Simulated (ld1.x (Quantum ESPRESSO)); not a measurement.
# Pseudopotential generation for hydrogen: RRKJ, PBEsol

Do these settings give a usable potential? It is generated, then checked for transferability, scattering, ghosts and hardness.

Program: ld1.x (Quantum ESPRESSO) 7.5. Reference atom: PBEsol, scalar-relativistic, spherical and spin-unpolarised. All values are calculated.

### 1 Settings

The settings as typed:

```json
{"element": "hydrogen (H, Z = 1)", "type": "norm-conserving RRKJ (Kleinman–Bylander form)", "frozen core": "none", "valence charge": "1", "reference configuration": "1s1", "partial waves": "1s (bound): rc 0.70 bohr; 2p channel at 0.1 Ry: rc 0.55 bohr", "local potential": "the p channel", "core correction": "not asked for"}
```

The nodes and maxima of the atom's own shells, from an earlier all-electron run, set the scale for the radii.

All-electron outer shells of the reference configuration (PBEsol, scalar-relativistic, ld1.x):

| shell | level (eV) | outermost node (bohr) | outermost maximum (bohr) |
| --- | --- | --- | --- |
| 1s | -6.33 | – | 1.05 |

### 2 Generation

File H.in:

```
 &input
   title='H', zed=1., rel=1, dft='PBESOL', iswitch=3,
   config='1s1 2p-2',
   nld=2, rlderiv=0.80, eminld=-2.0, emaxld=5.0, deld=0.02
 /
 &inputp
   pseudotype=2, tm=.false., rho0=0.01, lloc=1,
   nlcc=.false.,
   file_pseudopw='H.UPF', file_wfcaegen='ae.wfc', file_wfcncgen='nc.wfc', file_beta='beta', file_chi='chi'
 /
2
1S  1  0   1.00   0.00  0.70  0.70  0.0
2P  2  1  -2.00   0.10  0.55  0.55  0.0
 &test
   configts(1)='1s1'
 /
```

The run is started by

```
$ ld1.x < H.in > H.out
```

The output, H.out (without the banner and most projector matrices):

```text
     Program LD1 v.7.5
     --------------------------- All-electron run ----------------------------

     H
     scalar relativistic calculation

     atomic number is  1.00
     dft =PBESOL   lsd =0 sic =0 latt =0  beta=0.20 tr2=1.0E-14
     Exchange-correlation= PBESOL
                           (   1   4  10   8   0   0   0)
     mesh = 929 r(mesh) =  99.48432 a.u. xmin = -7.00 dx = 0.01250
     1 Ry =  13.60569312 eV, c = 137.03599908

     n l     nl                  e(Ry)          e(Ha)          e(eV)
     1 0     1S 1( 1.00)        -0.4654        -0.2327        -6.3320

     final scf error:  8.6E-15 reached in  12 iterations

     Etot =      -0.900064 Ry,      -0.450032 Ha,     -12.246000 eV

     Ekin =       0.871458 Ry,       0.435729 Ha,      11.856796 eV
     Encl =      -1.865461 Ry,      -0.932731 Ha,     -25.380892 eV
     Eh   =       0.573310 Ry,       0.286655 Ha,       7.800273 eV
     Exc  =      -0.479371 Ry,      -0.239686 Ha,      -6.522177 eV

     normalization and overlap integrals

     s(1S/1S) =  1.000000  <r> =   1.6518  <r2> =    3.7265  r(max) =   1.0513

     ------------------------ End of All-electron run ------------------------

     --------------------- Generating NC pseudopotential ---------------------

      Generating local pot.: lloc=1, matching radius rcloc =   0.5500

      Wfc   1S  rcut= 0.705  Estimated cut-off energy=       86.93 Ry
      Using 4 Bessel functions for this wfc, rho(0) = 0.010
      This function has    0 nodes for 0 < r <    0.705

     ------------------- End of pseudopotential generation -------------------

     [... the all-electron block is printed once more ...]


     Computing logarithmic derivative in   0.80354
     Computing logarithmic derivative in   0.80354
     Computing the partial wave expansion
     R is outside the sphere for l=    0 j= 0.00
       no projector for channel:   1

     ---------------------- Testing the pseudopotential ----------------------

     H
     scalar relativistic calculation

     atomic number is  1.00   valence charge is  1.00
     dft =PBESOL   lsd =0 sic =0 latt =0  beta=0.20 tr2=1.0E-14
     mesh = 929 r(mesh) =  99.48432 xmin = -7.00 dx = 0.01250

     n l     nl             e AE (Ry)        e PS (Ry)    De AE-PS (Ry)
     1 0     1S   1( 1.00)       -0.46539       -0.46540        0.00001

     eps = 9.0E-15  iter = 21

     Etot =      -0.900064 Ry,      -0.450032 Ha,     -12.246000 eV
     Etotps =    -0.899490 Ry,      -0.449745 Ha,     -12.238190 eV

     Ekin =       1.026797 Ry,       0.513399 Ha,      13.970286 eV
     Encl =      -1.790307 Ry,      -0.895154 Ha,     -24.358374 eV
     Ehrt =       0.572562 Ry,       0.286281 Ha,       7.790100 eV
     Ecxc =      -0.481076 Ry,      -0.240538 Ha,      -6.545373 eV
     Epseu=      -0.227466 Ry,      -0.113733 Ha,      -3.094829 eV

     ---------------------- End of pseudopotential test ----------------------
```

It took 0.36 s on 1 thread of Neoverse-V1, shared host. (Generation and the later configuration tests together.)

All-electron and pseudo partial waves u(r) = r·R(r), from the program's wave files:

```
r (bohr)   1s AE   1s PS
   0.035  0.0636  0.0135
   0.070  0.1227  0.0336
   0.105  0.1777  0.0651
   0.140  0.2287  0.1105
   0.175  0.2760  0.1691
   0.210  0.3198  0.2373
   0.245  0.3601  0.3096
   0.280  0.3974  0.3797
   0.315  0.4316  0.4423
   0.350  0.4631  0.4936
   0.385  0.4918  0.5322
   0.420  0.5181  0.5592
   0.455  0.5421  0.5771
   0.490  0.5638  0.5894
   0.525  0.5835  0.5994
   0.560  0.6012  0.6093
   0.595  0.6170  0.6202
   0.630  0.6312  0.6320
   0.665  0.6437  0.6438
   0.700  0.6547  0.6547
   0.735  0.6643  0.6643
   0.770  0.6726  0.6726
   0.805  0.6796  0.6796
   0.840  0.6854  0.6854
   0.875  0.6902  0.6902
   0.910  0.6939  0.6939
```

### 3 Transferability test

File H.test.in:

```
 &input
   title='H', zed=1., rel=1, dft='PBESOL', iswitch=2,
   config='1s1 2p-2'
 /
 &test
   file_pseudo='H.UPF', nconf=2,
   configts(1)='1s1',
   configts(2)='1s0.5'
 /
```

The run is started by

```
$ ld1.x < H.test.in > H.test.out
```

H.test.out, the pseudopotential blocks:

```text
     ---------------------- Testing the pseudopotential ----------------------

     H
     scalar relativistic calculation

     atomic number is  1.00   valence charge is  1.00
     dft =PBESOL   lsd =0 sic =0 latt =0  beta=0.20 tr2=1.0E-14
     mesh = 929 r(mesh) =  99.48432 xmin = -7.00 dx = 0.01250

     n l     nl             e AE (Ry)        e PS (Ry)    De AE-PS (Ry)
     1 0     1S   1( 1.00)       -0.46539       -0.46540        0.00001

     eps = 2.3E-15  iter = 64

     Etot =      -0.900064 Ry,      -0.450032 Ha,     -12.246000 eV
     Etotps =    -0.899490 Ry,      -0.449745 Ha,     -12.238190 eV

     Ekin =       1.026797 Ry,       0.513399 Ha,      13.970286 eV
     Encl =      -1.790307 Ry,      -0.895154 Ha,     -24.358374 eV
     Ehrt =       0.572562 Ry,       0.286281 Ha,       7.790100 eV
     Ecxc =      -0.481076 Ry,      -0.240538 Ha,      -6.545373 eV
     Epseu=      -0.227466 Ry,      -0.113733 Ha,      -3.094829 eV

     ---------------------- End of pseudopotential test ----------------------

     ---------------------- Testing the pseudopotential ----------------------

     H
     [...]
     n l     nl             e AE (Ry)        e PS (Ry)    De AE-PS (Ry)
     1 0     1S   1( 0.50)       -0.91309       -0.91275       -0.00033

     eps = 9.2E-15  iter = 71

     Etot =      -0.557674 Ry,      -0.278837 Ha,      -7.587536 eV
     Etotps =    -0.557230 Ry,      -0.278615 Ha,      -7.581504 eV
     dEtot_ae =       0.342391 Ry
     dEtot_ps =       0.342260 Ry,   Delta E=       0.000131 Ry

     [...]
     ---------------------- End of pseudopotential test ----------------------
```

The tests as a table, with energies relative to 1s1.

| valence configuration | charge | ΔE all-electron (eV) | error AE − PS (meV) |
| --- | --- | --- | --- |
| 1s0.5 | +0.5 | 4.658 | +1.8 |

### 4 Does it scatter like the atom?

Taken from the files of the generation run. The phase is arctan(r·u′/u) with u = r·R, unwrapped, with energies in Ry. A pole is an energy at which the radial function vanishes at the test radius. The pseudo phase is shifted by a multiple of π to meet the all-electron one at the reference energy. Levels narrower than the energy grid can be missing from the poles. The last column is the largest difference on the grid between −1 and +1 Ry.

| channel | radius (bohr) | reference (Ry) | poles AE | poles PS | window around the reference with phases within 0.05 rad (Ry) | largest difference near zero (rad) |
| --- | --- | --- | --- | --- | --- | --- |
| s | 0.80 | -0.47 | none | none | the whole range | 0.001 |
| p | 0.80 | 0.10 | none | none | the whole range | 0.000 |

Phases (rad) along the scan:

```
E (Ry)    s AE    s PS   p AE   p PS
 -2.00   0.601   0.601  1.095  1.095
 -1.52   0.504   0.504  1.081  1.081
 -1.04   0.388   0.388  1.067  1.067
 -0.56   0.250   0.250  1.050  1.050
 -0.08   0.092   0.092  1.033  1.033
  0.40  -0.084  -0.084  1.014  1.014
  0.88  -0.269  -0.268  0.993  0.993
  1.36  -0.450  -0.449  0.970  0.970
  1.84  -0.619  -0.616  0.946  0.946
  2.32  -0.768  -0.764  0.918  0.918
  2.80  -0.895  -0.891  0.888  0.888
  3.28  -1.002  -0.998  0.855  0.855
  3.76  -1.092  -1.087  0.818  0.818
  4.24  -1.168  -1.162  0.776  0.776
  4.72  -1.232  -1.225  0.730  0.730
```

### 5 Plane-wave convergence, by spherical Bessel functions

A separate test, outside the generator: the pseudo-atom's Hamiltonian at the reference potential is diagonalised in spherical Bessel functions j_l(qr) that vanish at 20 bohr, with q² up to the cutoff.

All-electron valence levels (Ry): 1s -0.4654. The lowest levels of each channel (Ry) by cutoff; the last column sums, over occupied levels, occupation times the distance from the level at 400 Ry. A positive value at high cutoff is not a bound level.

```
cutoff (Ry)     s #1    p #1    d #1    f #1  Σ f·Δε (mRy)
          8  -0.3968  0.0306  0.0772  0.1193          68.5
         18  -0.4285  0.0305  0.0772  0.1193          36.8
         35  -0.4380  0.0305  0.0772  0.1193          27.3
         55  -0.4399  0.0305  0.0772  0.1193          25.4
         90  -0.4400  0.0305  0.0772  0.1193          25.3
        140  -0.4419  0.0305  0.0772  0.1193          23.5
        230  -0.4546  0.0305  0.0772  0.1193          10.7
        260  -0.4597  0.0305  0.0772  0.1193           5.6
        400  -0.4653  0.0305  0.0772  0.1193           0.0
```

The sum stays within 10 mRy from 260 Ry and within 1 mRy only somewhere over 300 Ry. The sum leaves out empty levels, which can need more. Ghost test: no level below the all-electron spectrum of its channel (s, p, d, f tested).

### 6 Summary of results

| quantity | value |
| --- | --- |
| cutoffs for 10 and 1 mRy, occupied levels | 260 Ry and over 300 Ry |
| bound ghosts | none found |
| largest test error (AE − PS) | +1.8 meV, for 1s0.5 |
| largest phase difference near zero energy, channels read | 0.001 rad |

What this shows: The worst unpolarised test, 1s0.5, is off by 1.8 meV on 4.7 eV; by total energies transferability rates as very good. It counts as very hard, with 260 Ry needed at the looser tolerance. The tighter tolerance needs over 300 Ry, and converged work needs a cutoff nearer that. The Bessel-basis test finds no level below the valence levels. Near zero energy the phases of the channels with partial waves agree within 0.001 rad.
